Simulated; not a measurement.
# SnF: one candidate of a structure search, part 2 of 3

Aim: relax a trial structure of SnF and see where it ends.

DFT PBE, scalar-relativistic, plane waves, PAW. The steps go on from the part before.

## Step 3: Coarse relaxation

The input, input.yaml:

```yaml
crystal:
  lattice:
    - [1.78615885, 1.03123929, 2.93879184]
    - [-1.78615885, 1.03123929, 2.93879184]
    - [0.0, -2.06247859, 2.93879184]
  atoms:
    - { symbol: Sn, position: [0.0, 0.0, 0.0] }
    - { symbol: F, position: [0.24875662, 0.24875662, 0.24875662] }
basis:
  ecutwfc: 420
kpoints:
  mp_grid: { grid: [6, 6, 6] }
hamiltonian:
  xc: pbe
scf:
  occupations: { method: gaussian, width: 0.1 }
  lower_state_search: "off"
output:
  forces: true
  stress: true
  eigenvalues: true
relax:
  adjacent_minimum: "off"
  f_tol: 0.04
  max_steps: 70
  cell: { stress_tol: 0.4 }
```

Launch:

```sh
$ dft run input.yaml --threads 1 --pin off --max-ram 2048MiB --backend cpu --events-out ev --progress --plain --runs-dir out
```

Log:

```text
Warning: RAYON_NUM_THREADS=1 ignored (pool sized by the plan → 1); use --threads N
Engine: dft, aarch64-unknown-linux-gnu
Pseudopotentials: kind: paw
Pseudopotential: Sn, paw, valence charge 14, recommended cutoff 420 eV (normal), Sn.paw
Pseudopotential: F, paw, valence charge 7, recommended cutoff 420 eV (normal), F.paw
Functional definition: PBE
  parameter kappa = 0.804
  parameter beta = 0.06672455060314922
  exchange = pbe_x(kappa = kappa, mu = beta*pi^2/3)
  correlation = pbe_c(beta = beta)
Crystal: 2 atoms, lattice volume = 32.479 Å³
Basis set: ecut = 420 eV, 609 PW (Γ), exchange–correlation on 48×48×48 points (8 copies of the dense FFT grid, shifted against one another)
Bands: 15, of which v1, the nominal top of the filled ones, is band 11 counted from 1 (10 counted from 0)
Symmetry: 6 space group operations
Space group: R3m (ITA 160), of the structure as read, at distance tolerance 3.2e-5 Å
k-points: 32 of 216 (time reversal used)
Non-local potential: Sn, projectors of the file, l = 0: 2, l = 1: 2, l = 2: 2, l = 3: 2
Non-local potential: F, projectors of the file, l = 0: 2, l = 1: 2, l = 2: 1
PAW form: soft (Blöchl's): semilocal exchange-correlation on the pseudo side does not see the compensation charge
PAW one-centre angular grid: Sn, 590 points (default); XC on 64 Gauss nodes
PAW one-centre angular grid: F, 110 points (default); XC on 64 Gauss nodes
Initial density: superposition of atomic densities (neutral atoms: chi_scale 0, normalization atom), corrected by the library's trained network
Initial wavefunctions: pseudopotential atomic-orbital guess
Functional: x = pbe(κ = 0.804, μ = 0.2195149727645171), c = pbe(β = 0.06672455060314922)
SCF iter   1: F=—  HF=-6830.576938 eV  |F-HF|=—  |Δ(HF+E_count)|=         —  Δρ=8.67e-3  dr2=1.70e-2  ethr=1.77e-3  ⟨swp⟩=5.0  Hψ=2456  notcnv=0
preconditioner: auto → none  [insulator: Δε(μ)=0.263 eV  Ē_g=22.261 eV  σ=0.100 eV  W_gap=0.73  n_scr=14 (ndim 8)  ℏωp=29.9 eV  f_vac=0.001  D(μ)=0.89/eV (n_scr^D=8)  ε∞_Penn≈2.8]
SCF iter   2: F=—  HF=-6830.574260 eV  |F-HF|=—  |Δ(HF+E_count)|=   2.68e-3  Δρ=3.00e-3  dr2=2.36e-3  ethr=8.08e-5  ⟨swp⟩=1.9  Hψ=826  notcnv=0
SCF iter   3: F=—  HF=-6830.574517 eV  |F-HF|=—  |Δ(HF+E_count)|=   2.57e-4  Δρ=5.44e-4  dr2=7.89e-5  ethr=1.12e-5  ⟨swp⟩=1.2  Hψ=490  notcnv=0
SCF iter   4: F=—  HF=-6830.574583 eV  |F-HF|=—  |Δ(HF+E_count)|=   6.65e-5  Δρ=7.55e-5  dr2=9.67e-7  ethr=3.76e-7  ⟨swp⟩=2.5  Hψ=719  notcnv=0
iter 5 did not close the SCF: its close was put off for the readings that it lacked (scf_convergence_deferred on its scf_iter line)
SCF iter   5: F=-6830.574584 eV  HF=-6830.574584 eV  |F-HF|=6.35e-8  |Δ(HF+E_count)|=   6.04e-7  Δρ=1.72e-5  dr2=9.08e-8  ethr=4.60e-9  ⟨swp⟩=2.0  Hψ=774  notcnv=0
SCF iter   6: F=-6830.574584 eV  HF=-6830.574584 eV  |F-HF|=1.91e-10  |Δ(HF+E_count)|=   1.57e-8  Δρ=3.00e-6  dr2=1.69e-9  ethr=4.32e-10  ⟨swp⟩=3.8  Hψ=1968  notcnv=0
SCF 1 converged in 6 iterations: F = -6830.574584 eV  dr2 = 1.69e-9
relax step   1: F+E_penalty+E_count = -6830.57458396 eV  Δ(F+E_penalty+E_count) = +0.000e0 eV  max|allowed force component| = 6.155e-2 eV/Å  Δτ_max = 0.0000 Å  P = +37.862 GPa  Ω = 32.479 Å³  (6 SCF iters, dr2 threshold 1.00e-7 eV, accepted)
Crystal: 2 atoms, lattice volume = 37.382 Å³
Basis set: ecut = 420 eV, 725 PW (Γ), exchange–correlation on 48×48×48 points (8 copies of the dense FFT grid, shifted against one another)
Initial density: handed on by an earlier stage of this run
Initial wavefunctions: those handed on with the density
iter 1 solved again at ethr=3.42e-4 eV; its pass at ethr=3.10e-3 eV (dr2=7.17e-2 eV) is discarded
SCF iter   1: F=—  HF=-6831.390136 eV  |F-HF|=—  |Δ(HF+E_count)|=         —  Δρ=1.02e-2  dr2=7.17e-2  ethr=3.42e-4  ⟨swp⟩=1.0  Hψ=3417  notcnv=0
preconditioner: auto → LDOS  [metal: Δε(μ)=0.094 eV  Ē_g=21.356 eV  σ=0.100 eV  W_gap=0.48  n_scr=14 (ndim 8)  ℏωp=27.8 eV  f_vac=0.031  D(μ)=1.57/eV (n_scr^D=14)  β→1.0]
SCF iter   2: F=—  HF=-6831.368581 eV  |F-HF|=—  |Δ(HF+E_count)|=   2.16e-2  Δρ=7.91e-3  dr2=2.12e-2  ethr=3.41e-4  ⟨swp⟩=3.0  Hψ=925  notcnv=0
SCF iter   3: F=—  HF=-6831.365962 eV  |F-HF|=—  |Δ(HF+E_count)|=   2.62e-3  Δρ=3.05e-3  dr2=4.49e-3  ethr=1.01e-4  ⟨swp⟩=2.0  Hψ=936  notcnv=0
SCF iter   4: F=—  HF=-6831.364103 eV  |F-HF|=—  |Δ(HF+E_count)|=   1.86e-3  Δρ=7.46e-4  dr2=1.72e-4  ethr=2.14e-5  ⟨swp⟩=2.0  Hψ=864  notcnv=0
SCF iter   5: F=—  HF=-6831.364060 eV  |F-HF|=—  |Δ(HF+E_count)|=   4.32e-5  Δρ=1.28e-4  dr2=5.15e-6  ethr=8.17e-7  ⟨swp⟩=2.0  Hψ=812  notcnv=0
SCF iter   6: F=-6831.364065 eV  HF=-6831.364065 eV  |F-HF|=2.23e-7  |Δ(HF+E_count)|=   5.28e-6  Δρ=2.65e-5  dr2=1.93e-7  ethr=9.52e-10  ⟨swp⟩=4.7  Hψ=2704  notcnv=0
SCF 2 converged in 6 iterations: F = -6831.364065 eV  dr2 = 1.93e-7
relax step   2: F+E_penalty+E_count = -6831.36406526 eV  Δ(F+E_penalty+E_count) = -7.895e-1 eV  max|allowed force component| = 4.871e-2 eV/Å  Δτ_max = 0.0016 Å  P = +16.597 GPa  Ω = 37.382 Å³  energy of the carried Pulay correction = -1.333e-2 eV  (6 SCF iters, dr2 threshold 2.00e-7 eV, accepted)
Crystal: 2 atoms, lattice volume = 42.228 Å³
Basis set: ecut = 420 eV, 869 PW (Γ), exchange–correlation on 48×48×48 points (8 copies of the dense FFT grid, shifted against one another)
iter 1 solved again at ethr=3.18e-4 eV; its pass at ethr=3.10e-3 eV (dr2=6.68e-2 eV) is discarded
SCF iter   1: F=—  HF=-6831.673616 eV  |F-HF|=—  |Δ(HF+E_count)|=         —  Δρ=9.59e-3  dr2=6.65e-2  ethr=3.18e-4  ⟨swp⟩=1.0  Hψ=3424  notcnv=0
preconditioner: auto → LDOS  [metal: Δε(μ)=0.011 eV  Ē_g=20.662 eV  σ=0.100 eV  W_gap=0.06  n_scr=14 (ndim 8)  ℏωp=26.2 eV  f_vac=0.044  D(μ)=2.91/eV (n_scr^D=26)  β→1.0]
SCF iter   2: F=—  HF=-6831.657239 eV  |F-HF|=—  |Δ(HF+E_count)|=   1.64e-2  Δρ=8.73e-3  dr2=3.14e-2  ethr=3.17e-4  ⟨swp⟩=3.0  Hψ=922  notcnv=0
SCF iter   3: F=—  HF=-6831.653839 eV  |F-HF|=—  |Δ(HF+E_count)|=   3.40e-3  Δρ=4.27e-3  dr2=1.06e-2  ethr=1.50e-4  ⟨swp⟩=3.0  Hψ=875  notcnv=0
SCF iter   4: F=—  HF=-6831.651558 eV  |F-HF|=—  |Δ(HF+E_count)|=   2.28e-3  Δρ=1.38e-3  dr2=7.46e-4  ethr=5.04e-5  ⟨swp⟩=2.0  Hψ=903  notcnv=0
SCF iter   5: F=—  HF=-6831.651264 eV  |F-HF|=—  |Δ(HF+E_count)|=   2.94e-4  Δρ=2.90e-4  dr2=2.95e-5  ethr=3.55e-6  ⟨swp⟩=2.0  Hψ=825  notcnv=0
SCF iter   6: F=—  HF=-6831.651267 eV  |F-HF|=—  |Δ(HF+E_count)|=   2.52e-6  Δρ=1.54e-4  dr2=8.91e-6  ethr=1.41e-7  ⟨swp⟩=2.0  Hψ=781  notcnv=0
SCF iter   7: F=—  HF=-6831.651272 eV  |F-HF|=—  |Δ(HF+E_count)|=   5.20e-6  Δρ=5.25e-5  dr2=6.88e-7  ethr=4.24e-8  ⟨swp⟩=2.0  Hψ=747  notcnv=0
SCF iter   8: F=-6831.651274 eV  HF=-6831.651274 eV  |F-HF|=5.04e-8  |Δ(HF+E_count)|=   2.18e-6  Δρ=1.11e-5  dr2=3.36e-8  ethr=9.52e-10  ⟨swp⟩=6.9  Hψ=2590  notcnv=0
SCF 3 converged in 8 iterations: F = -6831.651274 eV  dr2 = 3.36e-8
relax step   3: F+E_penalty+E_count = -6831.65127433 eV  Δ(F+E_penalty+E_count) = -2.872e-1 eV  max|allowed force component| = 8.021e-2 eV/Å  Δτ_max = 0.0066 Å  P = +3.941 GPa  Ω = 42.228 Å³  energy of the carried Pulay correction = -2.480e-2 eV  (8 SCF iters, dr2 threshold 2.00e-7 eV, accepted)
[... from here on, the SCF cycles and remarks between the steps are left out ...]
relax step   4: F+E_penalty+E_count = -6831.67523421 eV  Δ(F+E_penalty+E_count) = -2.396e-2 eV  max|allowed force component| = 1.709e-1 eV/Å  Δτ_max = 0.0143 Å  P = +0.201 GPa  Ω = 44.029 Å³  energy of the carried Pulay correction = -2.870e-2 eV  (8 SCF iters, dr2 threshold 2.00e-7 eV, accepted)
relax step   5: F+E_penalty+E_count = -6831.69772012 eV  Δ(F+E_penalty+E_count) = -2.249e-2 eV  max|allowed force component| = 3.992e-1 eV/Å  Δτ_max = 0.0354 Å  P = -1.053 GPa  Ω = 44.399 Å³  energy of the carried Pulay correction = -2.948e-2 eV  (7 SCF iters, dr2 threshold 2.00e-7 eV, accepted)
relax step   6: F+E_penalty+E_count = -6831.75745691 eV  Δ(F+E_penalty+E_count) = -5.974e-2 eV  max|allowed force component| = 6.220e-1 eV/Å  Δτ_max = 0.0531 Å  P = -3.320 GPa  Ω = 44.477 Å³  energy of the carried Pulay correction = -2.964e-2 eV  (7 SCF iters, dr2 threshold 2.00e-7 eV, accepted)
relax step   7: F+E_penalty+E_count = -6831.82834008 eV  Δ(F+E_penalty+E_count) = -7.088e-2 eV  max|allowed force component| = 8.472e-1 eV/Å  Δτ_max = 0.0361 Å  P = -4.354 GPa  Ω = 43.722 Å³  energy of the carried Pulay correction = -2.805e-2 eV  (6 SCF iters, dr2 threshold 2.00e-7 eV, accepted)
relax step   8: F+E_penalty+E_count = -6831.91240063 eV  Δ(F+E_penalty+E_count) = -8.406e-2 eV  max|allowed force component| = 9.309e-1 eV/Å  Δτ_max = 0.0338 Å  P = -5.419 GPa  Ω = 42.712 Å³  energy of the carried Pulay correction = -2.586e-2 eV  (7 SCF iters, dr2 threshold 2.00e-7 eV, accepted)
relax step   9: F+E_penalty+E_count = -6831.98346192 eV  Δ(F+E_penalty+E_count) = -7.106e-2 eV  max|allowed force component| = 9.360e-1 eV/Å  Δτ_max = 0.0170 Å  P = -4.001 GPa  Ω = 41.280 Å³  energy of the carried Pulay correction = -2.267e-2 eV  (6 SCF iters, dr2 threshold 2.00e-7 eV, accepted)
relax step  10: F+E_penalty+E_count = -6832.15224278 eV  Δ(F+E_penalty+E_count) = -1.688e-1 eV  max|allowed force component| = 4.721e-1 eV/Å  Δτ_max = 0.0703 Å  P = -2.789 GPa  Ω = 38.332 Å³  energy of the carried Pulay correction = -1.570e-2 eV  (7 SCF iters, dr2 threshold 2.00e-7 eV, accepted)
relax step  11: F+E_penalty+E_count = -6832.14194869 eV  Δ(F+E_penalty+E_count) = +1.029e-2 eV  max|allowed force component| = 8.131e-1 eV/Å  Δτ_max = 0.0686 Å  P = +4.057 GPa  Ω = 35.212 Å³  energy of the carried Pulay correction = -7.667e-3 eV  (7 SCF iters, dr2 threshold 2.00e-7 eV, rejected (line search))
relax step  12: F+E_penalty+E_count = -6832.18075633 eV  Δ(F+E_penalty+E_count) = -2.851e-2 eV  max|allowed force component| = 1.306e-1 eV/Å  Δτ_max = 0.0222 Å  P = -0.153 GPa  Ω = 37.242 Å³  energy of the carried Pulay correction = -1.298e-2 eV  (8 SCF iters, accepted)
relax step  13: F+E_penalty+E_count = -6832.18442263 eV  Δ(F+E_penalty+E_count) = -3.666e-3 eV  max|allowed force component| = 4.884e-2 eV/Å  Δτ_max = 0.0089 Å  P = +0.175 GPa  Ω = 36.714 Å³  energy of the carried Pulay correction = -1.162e-2 eV  (6 SCF iters, dr2 threshold 2.00e-7 eV, accepted)
relax step  14: F+E_penalty+E_count = -6832.18434362 eV  Δ(F+E_penalty+E_count) = +7.901e-5 eV  max|allowed force component| = 6.496e-3 eV/Å  Δτ_max = 0.0015 Å  P = +0.049 GPa  Ω = 36.888 Å³  energy of the carried Pulay correction = -1.207e-2 eV  (5 SCF iters, dr2 threshold 1.49e-7 eV, accepted)
relax step  15: F+E_penalty+E_count = -6832.52554035 eV  Δ(F+E_penalty+E_count) = -3.412e-1 eV  max|allowed force component| = 1.209e-1 eV/Å  Δτ_max = 0.0000 Å  P = +8.552 GPa  Ω = 36.888 Å³  stress off target by 2.20e1 GPa  SCF on the basis re-selected at this cell (its energy is not comparable with the rows above)  (8 SCF iters)
relax step  16: F+E_penalty+E_count = -6832.66523452 eV  Δ(F+E_penalty+E_count) = -1.397e-1 eV  max|allowed force component| = 3.437e-2 eV/Å  Δτ_max = 0.0157 Å  P = +3.925 GPa  Ω = 38.362 Å³  energy of the carried Pulay correction = -3.913e-3 eV  (7 SCF iters, dr2 threshold 2.00e-7 eV, accepted)
relax step  17: F+E_penalty+E_count = -6832.73204602 eV  Δ(F+E_penalty+E_count) = -6.681e-2 eV  max|allowed force component| = 4.895e-2 eV/Å  Δτ_max = 0.0251 Å  P = +1.650 GPa  Ω = 38.972 Å³  energy of the carried Pulay correction = -5.919e-3 eV  (6 SCF iters, dr2 threshold 2.00e-7 eV, accepted)
relax step  18: F+E_penalty+E_count = -6832.74361869 eV  Δ(F+E_penalty+E_count) = -1.157e-2 eV  max|allowed force component| = 5.722e-2 eV/Å  Δτ_max = 0.0251 Å  P = -0.010 GPa  Ω = 39.969 Å³  energy of the carried Pulay correction = -9.816e-3 eV  (6 SCF iters, dr2 threshold 2.00e-7 eV, accepted)
relax step  19: F+E_penalty+E_count = -6832.74283024 eV  Δ(F+E_penalty+E_count) = +7.884e-4 eV  max|allowed force component| = 5.406e-2 eV/Å  Δτ_max = 0.0087 Å  P = +0.246 GPa  Ω = 40.218 Å³  energy of the carried Pulay correction = -1.092e-2 eV  (5 SCF iters, dr2 threshold 2.00e-7 eV, accepted)
relax step  20: F+E_penalty+E_count = -6832.74291670 eV  Δ(F+E_penalty+E_count) = -8.646e-5 eV  max|allowed force component| = 4.512e-3 eV/Å  Δτ_max = 0.0041 Å  P = -0.027 GPa  Ω = 40.257 Å³  energy of the carried Pulay correction = -1.110e-2 eV  (5 SCF iters, dr2 threshold 2.00e-7 eV, accepted)
relax step  21: F+E_penalty+E_count = -6832.76580020 eV  Δ(F+E_penalty+E_count) = -2.288e-2 eV  max|allowed force component| = 1.997e-2 eV/Å  Δτ_max = 0.0000 Å  P = +0.443 GPa  Ω = 40.257 Å³  stress off target by 1.44e0 GPa  SCF on the basis re-selected at this cell (its energy is not comparable with the rows above)  (6 SCF iters)
relax step  22: F+E_penalty+E_count = -6832.76689316 eV  Δ(F+E_penalty+E_count) = -1.093e-3 eV  max|allowed force component| = 1.898e-3 eV/Å  Δτ_max = 0.0052 Å  P = +0.211 GPa  Ω = 40.402 Å³  energy of the carried Pulay correction = -3.236e-4 eV  (5 SCF iters, dr2 threshold 2.00e-7 eV, accepted)
relax step  23: F+E_penalty+E_count = -6832.76654222 eV  Δ(F+E_penalty+E_count) = +3.509e-4 eV  max|allowed force component| = 1.143e-3 eV/Å  Δτ_max = 0.0033 Å  P = -0.002 GPa  Ω = 40.641 Å³  energy of the carried Pulay correction = -8.772e-4 eV  (5 SCF iters, dr2 threshold 2.00e-7 eV, accepted)
iter 1 solved again at ethr=1.38e-7 eV; its pass at ethr=3.10e-3 eV (dr2=2.90e-5 eV) is discarded
SCF iter   1: F=—  HF=-6832.767516 eV  |F-HF|=—  |Δ(HF+E_count)|=         —  Δρ=1.17e-4  dr2=8.07e-7  ethr=1.38e-7  ⟨swp⟩=3.0  Hψ=3767  notcnv=0
preconditioner: auto → LDOS  [metal: Δε(μ)=0.076 eV  Ē_g=20.836 eV  σ=0.100 eV  W_gap=0.41  n_scr=14 (ndim 8)  ℏωp=26.7 eV  f_vac=0.048  D(μ)=0.54/eV (n_scr^D=2)  β→1.0]
SCF iter   2: F=—  HF=-6832.767525 eV  |F-HF|=—  |Δ(HF+E_count)|=   8.43e-6  Δρ=4.95e-5  dr2=5.28e-7  ethr=3.84e-9  ⟨swp⟩=2.0  Hψ=814  notcnv=0
SCF iter   3: F=—  HF=-6832.767524 eV  |F-HF|=—  |Δ(HF+E_count)|=   2.01e-7  Δρ=1.10e-5  dr2=2.46e-8  ethr=2.51e-9  ⟨swp⟩=2.0  Hψ=807  notcnv=0
SCF iter   4: F=-6832.767524 eV  HF=-6832.767524 eV  |F-HF|=1.01e-9  |Δ(HF+E_count)|=   4.76e-8  Δρ=1.77e-6  dr2=8.74e-10  ethr=6.10e-12  ⟨swp⟩=3.7  Hψ=2181  notcnv=0
SCF 24 converged in 4 iterations: F = -6832.767524 eV  dr2 = 8.74e-10
relax step  24: F+E_penalty+E_count = -6832.76752445 eV  Δ(F+E_penalty+E_count) = -9.822e-4 eV  max|allowed force component| = 5.370e-6 eV/Å  Δτ_max = 0.0000 Å  P = +0.006 GPa  Ω = 40.641 Å³  stress off target by 4.17e-2 GPa  SCF on the basis re-selected at this cell (its energy is not comparable with the rows above)  (4 SCF iters)
basis re-selected at this cell: Δ(F+E_penalty+E_count) = -9.822e-4 eV, ΔP = +0.008 GPa vs the last step (what re-selecting the basis moved, of the pressure what is left beyond the Pulay correction that the steps carried, after the strain that the cell walked since its last selection, with what the two solves' SCF thresholds leave and, on support functions, any second-order correction that the steps lacked; it is no measure of the basis error at this ecutwfc). This SCF's stress stands 4.17e-2 GPa from its target on what of the cell is left free (relax.cell.stress_tol is 4.00e-1 GPa) and its largest allowed force component is 5.37e-6 eV/Å (relax.f_tol is 4.00e-2 eV/Å): within both
SCF converged after 4 iterations
Free energy (F): -6832.767524 eV
Harris-Foulkes:  -6832.767524 eV  (|F-HF|=1.01e-9)
Internal energy: -6832.764810 eV  (E = F + TS)
E sigma→0 (E₀):  -6832.766167 eV
Entropy (-TS):   -0.002714 eV (-1.357 meV/atom)
Fermi energy:    7.056788 eV
--- Per-component energies (eV) ---
  E_band       = -146.360195
  E_kinetic    = 391.013460
  E_local      = -1512.741245  (includes V_loc(G=0)·N_el)
  E_nonlocal   = 40.707145
  E_hartree    = 775.219600
  E_xc         = -462.191650
  E_vxc        = -197.776755  (∫ρ·V_xc dr)
  E_paw        = -4334.770191  (= ΣΔE_a)
  E_vpaw       = -418.003941  (= ΣTr[D̂ρ^β])
  E_aug_tail   = 0.002046  (compensation charges beyond the density's cutoff)
  E_ewald      = -1730.003974
  E_smearing   = -0.002714  (= −TS)
  E_closure    = -0.000000  (closes the sum)
  Σ components = -6832.767524   (vs F -6832.767524, Δ=0.00e0)
--- Forces (eV/Å), atoms counted from 1 ---
  atom   1  Sn    -0.00000000     0.00000000    -0.00003147
  atom   2  F      0.00000000     0.00000000    -0.00004221
  max |Σ_I F_I| component: 7.37e-5 eV/Å
--- Stress (GPa, compression-positive) ---
       -0.011492      -0.000000       0.000000
       -0.000000      -0.011492      -0.000000
        0.000000      -0.000000       0.041697
  P = ⅓ Tr σ = 0.0062 GPa (0.062 kbar)
--- Band table (eV; the first three rows and the last of 32) ---
  k-point 0: bands = ["-15.9780", "-14.1012", "-14.1012", "-14.0162", "-14.0162", "-13.8705", "-1.2658", "1.3975", "3.6512", "3.6512", "10.9182", "14.6329", "15.4953", "15.4953", "19.7267"]
  k-point 1: bands = ["-15.9442", "-14.1102", "-14.0592", "-14.0372", "-14.0213", "-13.8382", "-0.8998", "1.6093", "3.4763", "3.6013", "10.7644", "12.6675", "14.2138", "15.3688", "17.9426"]
  k-point 2: bands = ["-15.8764", "-14.1381", "-14.0757", "-14.0315", "-13.9740", "-13.7675", "0.1287", "1.9847", "3.2770", "3.5060", "7.8907", "12.0082", "12.6099", "16.4503", "17.0633"]
  k-point 31: bands = ["-15.8855", "-14.1014", "-14.1014", "-14.0138", "-14.0138", "-13.9488", "-2.4142", "3.5995", "3.5995", "4.0953", "7.6420", "15.7520", "15.7520", "18.8940", "19.7298"]
--- Relaxed structure (21 steps of the walk, 20 accepted, 3 SCFs on fresh bases) ---
  F+E_penalty+E_count = -6832.76752445 eV   max|allowed force component| = 5.370e-6 eV/Å   (the final SCF, on the basis selected at the relaxed cell)
  cell:  # Å, volume = 40.6408 Å³
    - [1.64706454617031, 0.9509331566514995, 4.324639509314163]
    - [-1.64706454617031, 0.9509331566514995, 4.324639509314163]
    - [-1.7648070977760425e-33, -1.901866320660852, 4.324639507696265]
  atoms:
    - { symbol: Sn, position: [0.043091184279002735, 0.043091184279002735, 0.04309118427900272] }
    - { symbol: F, position: [0.20566543572099724, 0.20566543572099724, 0.20566543572099724] }
```

It took 52 s on 1 thread of Arm Neoverse V1, shared host; peak memory 0.32 GiB.

The steps of the relaxation:

| step | E - E(step 1) (eV/cell) | largest force component (eV/Å) | pressure (GPa) | volume (Å³) |
| --- | --- | --- | --- | --- |
| 1 | 0.0000 | 0.0616 | 37.86 | 32.48 |
| 2 | -0.7895 | 0.0487 | 16.60 | 37.38 |
| 3 | -1.0767 | 0.0802 | 3.94 | 42.23 |
| 4 | -1.1007 | 0.1709 | 0.20 | 44.03 |
| 5 | -1.1231 | 0.3992 | -1.05 | 44.40 |
| 6 | -1.1829 | 0.6220 | -3.32 | 44.48 |
| 7 | -1.2538 | 0.8472 | -4.35 | 43.72 |
| 8 | -1.3378 | 0.9309 | -5.42 | 42.71 |
| 9 | -1.4089 | 0.9360 | -4.00 | 41.28 |
| 10 | -1.5777 | 0.4721 | -2.79 | 38.33 |
| 11 | -1.5674 | 0.8131 | 4.06 | 35.21 |
| 12 | -1.6062 | 0.1306 | -0.15 | 37.24 |
| 13 | -1.6098 | 0.0488 | 0.17 | 36.71 |
| 14 | -1.6098 | 0.0065 | 0.05 | 36.89 |
| 15 | -1.9510 | 0.1209 | 8.55 | 36.89 |
| 16 | -2.0907 | 0.0344 | 3.92 | 38.36 |
| 17 | -2.1575 | 0.0490 | 1.65 | 38.97 |
| 18 | -2.1690 | 0.0572 | -0.01 | 39.97 |
| 19 | -2.1682 | 0.0541 | 0.25 | 40.22 |
| 20 | -2.1683 | 0.0045 | -0.03 | 40.26 |
| 21 | -2.1912 | 0.0200 | 0.44 | 40.26 |
| 22 | -2.1923 | 0.0019 | 0.21 | 40.40 |
| 23 | -2.1920 | 0.0011 | 0.00 | 40.64 |
| 24 | -2.1929 | 0.0000 | 0.01 | 40.64 |

Step 1 is the start. Steps 15, 21, 24 each repeat the geometry before them on a plane-wave basis chosen anew, so the energy can jump there without any move. Step 11 was tried and not accepted. The walk judges its steps with a correction for the finite basis (Pulay term) that this column leaves out, so accepted steps can climb here and lower ones be refused.

Lengths and angles in the start's conventional setting:

|  | before | after | change |
| --- | --- | --- | --- |
| a (Å) | 3.572 | 3.294 | -7.8 % |
| b (Å) | 3.572 | 3.294 | -7.8 % |
| c (Å) | 8.816 | 12.974 | +47.2 % |
| volume (Å³/atom) | 16.24 | 20.32 | +25.1 % |
| shortest distance (Å) | 2.193 | 2.109 | -3.8 % |
| space group (0.01 Å) | R3m | R3m | same |

The end holds layers, chains or molecules that no bond joins, and this functional has no dispersion term, so the space between them comes out too large.

Forces and stress were held to the start's 6 operations: a distortion of lower symmetry was not tested.

(Continued in part 3 of 3.)
